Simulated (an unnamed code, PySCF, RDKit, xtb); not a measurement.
# C2H3AlFLi: a search for the lowest isomer, part 2 of 2

Only the formula C2H3AlFLi is given. Aim: find the structure of lowest free energy at 298.15 K, then its properties.

xtb, the unnamed code and PySCF; isolated molecules. Earlier steps stand in the parts before.

**11. Putting it together**

Energies in kcal/mol from c985a; G adds the thermal terms to the CCSD(T)/def2-TZVP energy.

```tsv
label	SMILES	spin	r2SCAN-D4/def2-SVP, relaxed	HF/def2-TZVP	MP2/def2-TZVP	CCSD(T)/def2-TZVP	G	share at equilibrium	T1
c985a	[CH]1[Li]2[F][AlH2][C]12 ‡	singlet	0.0	0.0	0.0	0.0	0.0	100.0 %	0.012
c474	[F][AlH]1[H][Li]2[CH][C]21 ‡	singlet	11.7	9.1	8.3	8.5	7.9	< 0.1 %	0.012
```

‡ marks the bonded skeleton alone, with all bonds drawn single: no Lewis structure was assigned that passes a check against the bond lengths.

Lowest found: c985a, `[CH]1[Li]2[F][AlH2][C]12` ‡, a singlet of point group Cs. Bond lengths: C1–C2 1.234 Å, C1–Al3 2.034 Å, Al3–F4 1.805 Å, C1–Li5 2.138 Å, F4–Li5 1.726 Å, C2–H6 1.079 Å, Al3–H7 1.594 Å, Al3–H8 1.594 Å. Some angles: C2–C1–Al3 168.6°, C2–C1–Li5 87.2°, Al3–C1–Li5 81.5°, C1–Al3–F4 89.4°, Al3–F4–Li5 101.0°, C1–Li5–F4 88.2°, C1–C2–H6 173.5°, C1–Al3–H7 111.0°, C1–Al3–H8 111.0°, F4–Al3–H7 109.3°.

```xyz
8

C    -1.1108   -1.0054   -0.8629
C    -1.1563   -1.2484    0.3458
Al   -0.9045   -0.2430   -2.7378
F    -0.3348    1.3121   -2.0209
Li   -0.4083    0.9443   -0.3364
H    -1.2361   -1.5717    1.3720
H    -2.3257   -0.0187   -3.4232
H     0.3022   -0.9416   -3.5095
```

‡ marks the bonded skeleton alone, with all bonds drawn single: no Lewis structure was assigned that passes a check against the bond lengths.

**12. Density, orbitals and dipole (PBE0/def2-TZVPD)**

Contents of input.yaml:

```yaml
crystal:
  periodic: [false, false, false]
  atoms:
    - symbol: C
      position_ang: [-1.110751, -1.005364, -0.862907]
    - symbol: C
      position_ang: [-1.156334, -1.248411, 0.345769]
    - symbol: Al
      position_ang: [-0.904534, -0.243003, -2.737756]
    - symbol: F
      position_ang: [-0.334848, 1.312111, -2.020924]
    - symbol: Li
      position_ang: [-0.408350, 0.944289, -0.336358]
    - symbol: H
      position_ang: [-1.236146, -1.571698, 1.372025]
    - symbol: H
      position_ang: [-2.325660, -0.018681, -3.423212]
    - symbol: H
      position_ang: [0.302180, -0.941555, -3.509546]
basis:
  gaussian: {orbitals: def2-TZVPD}
hamiltonian: {xc: {name: PBE0}}
output: {forces: true, orbitals: {seedname: orbitals}}
```

Command:

```
$ dft run input.yaml --threads 2 --pin off --max-ram 4350MiB --events-out events.jsonl --progress --plain --runs-dir runs
```

The log of the run, cut to the lines that bear on the results:

```text
Warning: RAYON_NUM_THREADS=2 ignored (pool sized by the plan → 2); use --threads N
Functional definition: PBE0
  name "PBE0"
[...]
1157 factors; their error is unknown
[...]
mean field -11636.36746726 eV, -427.6286170086 hartree, gradient 3.7e-5 eV, S^2 0.000000; 0 other end points of the search recorded, 0 dependent functions left out
[...]
reference -11636.36751188 eV, -427.6286186484 hartree; 20, 20 occupied and 181, 181 virtual orbitals, 1157 factors
Total energy: -11636.36751188 eV, -427.6286186484 hartree
Atom 0 at    -1.110751    -1.005364    -0.862907 Å, force    -0.034031    -0.216130     1.262826 eV/Å
Atom 1 at    -1.156334    -1.248411     0.345769 Å, force     0.026984     0.167163    -0.961766 eV/Å
Atom 2 at    -0.904534    -0.243003    -2.737756 Å, force     0.041613     0.103005     0.175030 eV/Å
Atom 3 at    -0.334848     1.312111    -2.020924 Å, force    -0.041531    -0.102474    -0.174616 eV/Å
Atom 4 at    -0.408350     0.944289    -0.336358 Å, force    -0.039987    -0.116075     0.027480 eV/Å
Atom 5 at    -1.236146    -1.571698     1.372025 Å, force     0.031438     0.122909    -0.356932 eV/Å
Atom 6 at    -2.325660    -0.018681    -3.423212 Å, force     0.053390     0.004770     0.012404 eV/Å
Atom 7 at     0.302180    -0.941555    -3.509546 Å, force    -0.037874     0.036833     0.015573 eV/Å
Dipole moment:     0.202182     0.455885     1.273491 e Å
```

Run time: 11 s. Hardware: 2 threads of Intel Xeon at 2.50GHz (Skylake/Cascade Lake), shared host.

**13. Frequencies after a tight-binding relaxation (GFN2-xTB)**

Contents of start.xyz:

```xyz
8
c985a
C     -1.110751    -1.005364    -0.862907
C     -1.156334    -1.248411     0.345769
Al    -0.904534    -0.243003    -2.737756
F     -0.334848     1.312111    -2.020924
Li    -0.408350     0.944289    -0.336358
H     -1.236146    -1.571698     1.372025
H     -2.325660    -0.018681    -3.423212
H      0.302180    -0.941555    -3.509546
```

Command:

```
$ xtb start.xyz --gfn 2 --ohess tight
```

The log of the run, cut to the lines that bear on the results:

```text
* xtb version 6.7.1
[...]
          :  # basis functions                  29          :
[...]
          :  # electrons                        22          :
[...]
          :  Hamiltonian                  GFN2-xTB          :
[...]
          :  net charge                          0          :
          :  unpaired electrons                  0          :
[...]
   *** convergence criteria satisfied after 14 iterations ***
[...]
   *** GEOMETRY OPTIMIZATION CONVERGED AFTER 16 ITERATIONS ***
[...]
   *** convergence criteria satisfied after 3 iterations ***
[...]
         ::                     SUMMARY                     ::
         :::::::::::::::::::::::::::::::::::::::::::::::::::::
         :: total energy             -11.943571226862 Eh    ::
         :: gradient norm              0.000179893156 Eh/a0 ::
         :: HOMO-LUMO gap              3.388024593325 eV    ::
         ::.................................................::
         :: SCC energy               -12.098388399885 Eh    ::
         :: -> isotropic ES            0.076859737204 Eh    ::
         :: -> anisotropic ES          0.008200392085 Eh    ::
         :: -> anisotropic XC          0.006091471563 Eh    ::
         :: -> dispersion             -0.004317623248 Eh    ::
         :: repulsion energy           0.154817173023 Eh    ::
         :: add. restraining           0.000000000000 Eh    ::
         :: total charge              -0.000000000000 e     ::
         :::::::::::::::::::::::::::::::::::::::::::::::::::::
[...]
        11        2.0000           -0.3617699              -9.8443 (HOMO)
        12                         -0.2372622              -6.4562 (LUMO)
[...]
     #   Z          covCN         q      C6AA      α(0)
     1   6 C        2.547    -0.179    32.762     9.355
     2   6 C        2.353    -0.106    31.869     9.183
     3  13 Al       4.070     0.345    93.880    19.744
     4   9 F        1.273    -0.376    13.210     4.295
     5   3 Li       2.618     0.653    29.009    16.202
     6   1 H        0.927     0.064     2.148     2.292
     7   1 H        0.878    -0.200    10.887     5.166
     8   1 H        0.878    -0.200    10.887     5.166
[...]
          | TOTAL ENERGY              -11.943571226859 Eh   |
          | TOTAL ENTHALPY            -11.901269861143 Eh   |
          | TOTAL FREE ENERGY         -11.940640650112 Eh   |
          | GRADIENT NORM               0.000179885710 Eh/α |
[...]
```

**14. Electronic excitations (TD-B3LYP/def2-SVPD)**

An in-house driver calls PySCF's response routines at TD-B3LYP/def2-SVPD; it has no typed input.

The log of the run:

```text
coarse grid: 7816 points
cycle   1  E = -427.5578974847  dE =  9.042e-02  |g| = 6.714e-01  |ddm| = 4.785e+00
cycle   2  E = -427.3700779886  dE =  1.878e-01  |g| = 1.201e+00  |ddm| = 1.864e+00
cycle   3  E = -427.6495060231  dE = -2.794e-01  |g| = 1.456e-01  |ddm| = 9.946e-01
cycle   4  E = -427.6537437041  dE = -4.238e-03  |g| = 7.857e-02  |ddm| = 2.799e-01
cycle   5  E = -427.6551862561  dE = -1.443e-03  |g| = 2.522e-02  |ddm| = 9.752e-02
cycle   6  E = -427.6553432834  dE = -1.570e-04  |g| = 2.522e-03  |ddm| = 3.320e-02
cycle   7  E = -427.6553457368  dE = -2.453e-06  |g| = 2.327e-04  |ddm| = 7.427e-03
final grid: 72880 points
cycle   8  E = -427.7096428346  dE = -1.725e-04  |g| = 7.427e-03  |ddm| = 6.736e-02
cycle   9  E = -427.7096187962  dE =  2.404e-05  |g| = 1.311e-02  |ddm| = 1.704e-02
cycle  10  E = -427.7096526418  dE = -3.385e-05  |g| = 2.200e-03  |ddm| = 1.200e-02
cycle  11  E = -427.7096537491  dE = -1.107e-06  |g| = 7.668e-04  |ddm| = 3.103e-03
cycle  12  E = -427.7096538827  dE = -1.336e-07  |g| = 1.336e-04  |ddm| = 9.590e-04
cycle  13  E = -427.7096538875  dE = -4.838e-09  |g| = 3.896e-05  |ddm| = 2.663e-04
cycle  14  E = -427.7096538881  dE = -5.068e-10  |g| = 5.715e-06  |ddm| = 7.021e-05
converged SCF energy = -427.7096538881

Static polarisability (au): isotropic 57.773, principal 49.136 51.047 73.138

Singlet excitations
state   eV       nm        f      main configurations
  1   4.9804    248.9   0.00315   H->L 0.92
  2   5.5421    223.7   0.00220   H->L+1 0.84
  3   5.8449    212.1   0.00408   H-2->L 0.73, H-2->L+1 0.14, H->L+1 0.10
  4   6.1254    202.4   0.01404   H-1->L 0.59, H->L+2 0.20, H-3->L 0.08
  5   6.3391    195.6   0.04980   H-1->L 0.38, H->L+2 0.30, H-3->L 0.19
  6   6.4714    191.6   0.12936   H-3->L 0.56, H->L+2 0.36
  7   6.5250    190.0   0.01246   H-2->L+1 0.70, H-2->L 0.19
  8   6.5824    188.4   0.00100   H->L+3 0.96

Triplet excitations (Tamm-Dancoff, eV): 4.8791 5.0885 5.3365
```

The roots found:

```tsv
excited state	energy (eV)	strength
1	4.980	0.0032
2	5.542	0.0022
3	5.845	0.0041
4	6.125	0.0140
5	6.339	0.0498
6	6.471	0.1294
7	6.525	0.0125
8	6.582	0.0010
```

**15. NMR shieldings (GIAO PBE0/pcSseg-1)**

An in-house driver calls PySCF's response routines at GIAO PBE0/pcSseg-1; it has no typed input.

The log of the run:

```text
coarse grid: 7816 points
cycle   1  E = -427.4084814935  dE =  1.041e-01  |g| = 6.752e-01  |ddm| = 2.472e+00
cycle   2  E = -427.2885924174  dE =  1.199e-01  |g| = 1.076e+00  |ddm| = 1.158e+00
cycle   3  E = -427.4932142813  dE = -2.046e-01  |g| = 1.369e-01  |ddm| = 7.256e-01
cycle   4  E = -427.4968630980  dE = -3.649e-03  |g| = 6.901e-02  |ddm| = 1.403e-01
cycle   5  E = -427.4979694131  dE = -1.106e-03  |g| = 2.014e-02  |ddm| = 5.657e-02
cycle   6  E = -427.4980645320  dE = -9.512e-05  |g| = 1.827e-03  |ddm| = 1.740e-02
cycle   7  E = -427.4980657142  dE = -1.182e-06  |g| = 2.552e-04  |ddm| = 2.649e-03
final grid: 72880 points
cycle   8  E = -427.5207636489  dE = -1.552e-04  |g| = 8.691e-03  |ddm| = 2.246e-02
cycle   9  E = -427.5207479071  dE =  1.574e-05  |g| = 1.280e-02  |ddm| = 1.255e-02
cycle  10  E = -427.5207751696  dE = -2.726e-05  |g| = 2.162e-03  |ddm| = 7.911e-03
cycle  11  E = -427.5207762052  dE = -1.036e-06  |g| = 8.141e-04  |ddm| = 1.971e-03
cycle  12  E = -427.5207763535  dE = -1.483e-07  |g| = 1.840e-04  |ddm| = 5.971e-04
cycle  13  E = -427.5207763622  dE = -8.699e-09  |g| = 3.442e-05  |ddm| = 1.973e-04
cycle  14  E = -427.5207763626  dE = -3.682e-10  |g| = 6.044e-06  |ddm| = 4.144e-05
converged SCF energy = -427.5207763626

GIAO shielding tensors (ppm)
atom      isotropic    diamagn.    paramagn.     s11        s22        s33       span
  0 C       64.667     260.009    -195.342    -50.408    -38.124    282.533    332.941
  1 C       80.271     263.549    -183.278     -4.506     -2.734    248.052    252.558
  2 Al     442.903     792.377    -349.474    372.492    446.623    509.595    137.103
  3 F      392.783     472.002     -79.220    336.173    402.067    440.108    103.935
  4 Li      90.558     101.719     -11.162     83.081     90.851     97.741     14.660
  5 H       28.933      32.015      -3.082     23.993     24.009     38.796     14.803
  6 H       27.147      27.220      -0.074     24.744     24.977     31.720      6.976
  7 H       27.147      27.786      -0.639     24.744     24.977     31.720      6.976
```

Isotropic shieldings (absolute, not shifts):

```tsv
atoms	shielding (ppm)
C1	64.7
C2	80.3
Al3	442.9
F4	392.8
Li5	90.6
H6	28.93
H7	27.15
H8	27.15
```

**16. The cation at the same geometry (PBE0/def2-TZVPD)**

Contents of input.yaml:

```yaml
crystal:
  periodic: [false, false, false]
  atoms:
    - {symbol: C, position_ang: [-1.110751, -1.005364, -0.862907]}
    - {symbol: C, position_ang: [-1.156334, -1.248411, 0.345769]}
    - {symbol: Al, position_ang: [-0.904534, -0.243003, -2.737756]}
    - {symbol: F, position_ang: [-0.334848, 1.312111, -2.020924]}
    - {symbol: Li, position_ang: [-0.408350, 0.944289, -0.336358]}
    - {symbol: H, position_ang: [-1.236146, -1.571698, 1.372025]}
    - {symbol: H, position_ang: [-2.325660, -0.018681, -3.423212]}
    - {symbol: H, position_ang: [0.302180, -0.941555, -3.509546]}
basis:
  gaussian:
    orbitals: def2-TZVPD
total_charge: 1
magnetization:
  spin_polarized: true
  initial_magnetization: 1
hamiltonian:
  xc: {name: PBE0}
```

Command:

```
$ dft run input.yaml --threads 2 --pin off --max-ram 4350MiB --events-out events.jsonl --progress --plain --runs-dir runs
```

The log of the run:

```text
Warning: RAYON_NUM_THREADS=2 ignored (pool sized by the plan → 2); use --threads N
[... 2 set-up lines as earlier in the session ...]
  parameter a = 0.25
  parameter kappa = 0.804
  parameter beta = 0.06672455060314922
  exchange = (1 - a)*pbe_x(kappa = kappa, mu = beta*pi^2/3) + a*exact_x
  correlation = pbe_c(beta = beta)
1157 factors; their error is unknown
mean field evaluation 1: about -11611.2184 eV, gradient 6.4e1 eV
mean field evaluation 2: about -11568.9046 eV, gradient 1.2e2 eV
mean field evaluation 4: about -11626.1500 eV, gradient 1.1e1 eV
mean field evaluation 8: about -11626.8578 eV, gradient 2.4e-1 eV
mean field evaluation 16: about -11626.8780 eV, gradient 3.9e-3 eV
mean field -11626.87797380 eV, -427.2798845562 hartree, gradient 1.3e-5 eV, S^2 0.767006; 0 other end points of the search recorded, 0 dependent functions left out
reference -11626.87801177 eV, -427.2798859515 hartree; 20, 19 occupied and 181, 182 virtual orbitals, 1157 factors
Total energy: -11626.87801177 eV, -427.2798859515 hartree
```

Wall time 17 s (2 threads of Intel Xeon at 2.50GHz (Skylake/Cascade Lake), shared host); peak memory 0.56 GiB.

Difference from the parent: 9.49 eV.

**17. The anion at the same geometry (PBE0/def2-TZVPD)**

Changes to input.yaml since step 16:

```diff
@@ -14,3 +14,3 @@
     orbitals: def2-TZVPD
-total_charge: 1
+total_charge: -1
 magnetization:
@@ -19,2 +19,4 @@
 hamiltonian:
-  xc: {name: PBE0}
+  xc: pbe0
+scf:
+  lower_state_search: off
```

Command:

```
$ dft run input.yaml --threads 2 --pin off --max-ram 4350MiB --events-out events.jsonl --progress --plain --runs-dir runs
```

The log of the run, cut to the lines that bear on the results:

```text
Warning: RAYON_NUM_THREADS=2 ignored (pool sized by the plan → 2); use --threads N
[... 2 set-up lines as earlier in the session ...]
[...]
1157 factors; their error is unknown
[...]
mean field -11636.69972330 eV, -427.6408271930 hartree, gradient 8.7e-6 eV, S^2 0.750240; 0 other end points of the search recorded, 0 dependent functions left out
reference -11636.69979637 eV, -427.6408298783 hartree; 21, 20 occupied and 180, 181 virtual orbitals, 1157 factors
Total energy: -11636.69979637 eV, -427.6408298783 hartree
Checks for a lower state left out: stability, starts, cluster_reference, orbital_swaps, neighbouring_geometries, increment
```

Run time: 10 s. Hardware: 2 threads of Intel Xeon at 2.50GHz (Skylake/Cascade Lake), shared host; peak memory 0.51 GiB.

Parent less the species with the added electron: 0.33 eV.

**18. The triplet at the same geometry (PBE0/def2-TZVPD)**

Changes to input.yaml since step 17:

```diff
@@ -12,11 +12,5 @@
 basis:
-  gaussian:
-    orbitals: def2-TZVPD
-total_charge: -1
-magnetization:
-  spin_polarized: true
-  initial_magnetization: 1
-hamiltonian:
-  xc: pbe0
-scf:
-  lower_state_search: off
+  gaussian: {orbitals: def2-TZVPD}
+total_charge: 0
+magnetization: {spin_polarized: true, initial_magnetization: 2}
+hamiltonian: {xc: {name: PBE0}}
```

Command:

```
$ dft run input.yaml --threads 2 --pin off --max-ram 4350MiB --events-out events.jsonl --progress --plain --runs-dir runs
```

The log of the run, cut to the lines that bear on the results:

```text
Warning: RAYON_NUM_THREADS=2 ignored (pool sized by the plan → 2); use --threads N
[... 7 set-up lines as earlier in the session ...]
1157 factors; their error is unknown
mean field evaluation 1: about -11616.6147 eV, gradient 5.1e1 eV
mean field evaluation 2: about -11480.6221 eV, gradient 1.2e2 eV
mean field evaluation 4: about -11624.9661 eV, gradient 2.9e1 eV
mean field evaluation 8: about -11631.1805 eV, gradient 9.8e-1 eV
mean field evaluation 16: about -11631.2093 eV, gradient 1.5e-2 eV
mean field evaluation 32: about -11631.3259 eV, gradient 3.4e-5 eV
mean field -11631.32588428 eV, -427.4433422515 hartree, gradient 1.5e-5 eV, S^2 2.007491; 6 other end points of the search recorded, 0 dependent functions left out
reference -11631.32594500 eV, -427.4433444829 hartree; 21, 19 occupied and 180, 182 virtual orbitals, 1157 factors
Total energy: -11631.32594500 eV, -427.4433444829 hartree
```

Wall time 76 s (2 threads of Intel Xeon at 2.50GHz (Skylake/Cascade Lake), shared host); peak memory 0.76 GiB.

It lies 5.04 eV above the singlet.

**19. Stability of the closed-shell solution (PBE0/def2-SVP)**

Contents of calc.py:

```python
# C2H3AlFLi
from pyscf import gto, dft

molecule = gto.M(
    atom='''
C       -1.110751      -1.005364      -0.862907
C       -1.156334      -1.248411       0.345769
Al      -0.904534      -0.243003      -2.737756
F       -0.334848       1.312111      -2.020924
Li      -0.408350       0.944289      -0.336358
H       -1.236146      -1.571698       1.372025
H       -2.325660      -0.018681      -3.423212
H        0.302180      -0.941555      -3.509546
''',
    basis='def2-svp',
    max_memory=3100,
    verbose=3,
    charge=0,
)

calc0 = dft.RKS(molecule, xc='pbe0')
calc0 = calc0.density_fit(auxbasis='def2-universal-jkfit')
calc0.grids.level = 3
calc0.max_cycle = 100
calc0.kernel()
if not calc0.converged:
    calc0 = calc0.newton().run(calc0.mo_coeff, calc0.mo_occ)

e_tot = calc0.e_tot
print('E = %.10f Eh' % e_tot)
mo_i, mo_e, stable_i, stable_e = calc0.stability(internal=True, external=True, return_status=True)
print('stable: internal', stable_i, 'external', stable_e)
```

Command:

```
$ OMP_NUM_THREADS=2 python calc.py
```

The log of the run:

```text
converged SCF energy = -427.329224902076
E = -427.3292249021 Eh
<class 'pyscf.df.df_jk.DFRKS'> wavefunction is stable in the internal stability analysis
<class 'pyscf.df.df_jk.DFRKS'> wavefunction is stable in the real -> complex stability analysis
<class 'pyscf.df.df_jk.DFRKS'> wavefunction is stable in the RHF/RKS -> UHF/UKS stability analysis
stable: internal True external True
```

**20. Results**

The summary covers parts 1 to 2.

| quantity | value |
| --- | --- |
| lowest structure found | [CH]1[Li]2[F][AlH2][C]12 ‡, singlet, Cs |
| next finalist | [F][AlH]1[H][Li]2[CH][C]21 ‡, singlet, 7.9 kcal/mol higher in G |
| share at equilibrium, among the finalists | 100.0 % |
| funnel | 162 starts, 94 minima at GFN2-xTB, 7 screening runs, 3 relaxed, 2 ranked |
| harmonic wavenumbers, lowest and highest (r2SCAN-D4/def2-SVP) | 131 and 3419 cm⁻¹ |
| rotational constants, same geometry | 0.2664, 0.1168, 0.0844 cm⁻¹ |
| dipole moment (PBE0/def2-TZVPD) | 6.57 D |
| HOMO energy (PBE0/def2-TZVPD) | -7.30 eV |
| LUMO energy (PBE0/def2-TZVPD) | -1.14 eV |
| HOMO–LUMO gap (PBE0/def2-TZVPD) | 6.16 eV |
| lowest excitation (TD-B3LYP/def2-SVPD) | 4.98 eV (f = 0.003) |
| strongest of the states computed, same level | 6.47 eV (f = 0.129) |
| lowest triplet excitation, same level, Tamm-Dancoff | 4.88 eV |
| vertical ionisation energy | 9.49 eV |
| vertical electron affinity | 0.33 eV |
| vertical triplet less singlet | +5.04 eV |

What this shows: The lowest structure found is `[CH]1[Li]2[F][AlH2][C]12` ‡. The next finalist is drawn with the same bonds, or is the same ion pair with the metal elsewhere. r2SCAN-D4/def2-SVP, relaxed, HF/def2-TZVP and MP2/def2-TZVP already put its bonding pattern lowest among the structures in one piece. Lowest found is not proven lowest: the search is finite, and each finalist counts with one conformer. Patterns outside the rules of the enumeration were met only by chance. Bonds to the alkali or alkaline-earth atom are largely ionic, and its place along soft bends is ill-defined.

‡ marks the bonded skeleton alone, with all bonds drawn single: no Lewis structure was assigned that passes a check against the bond lengths.
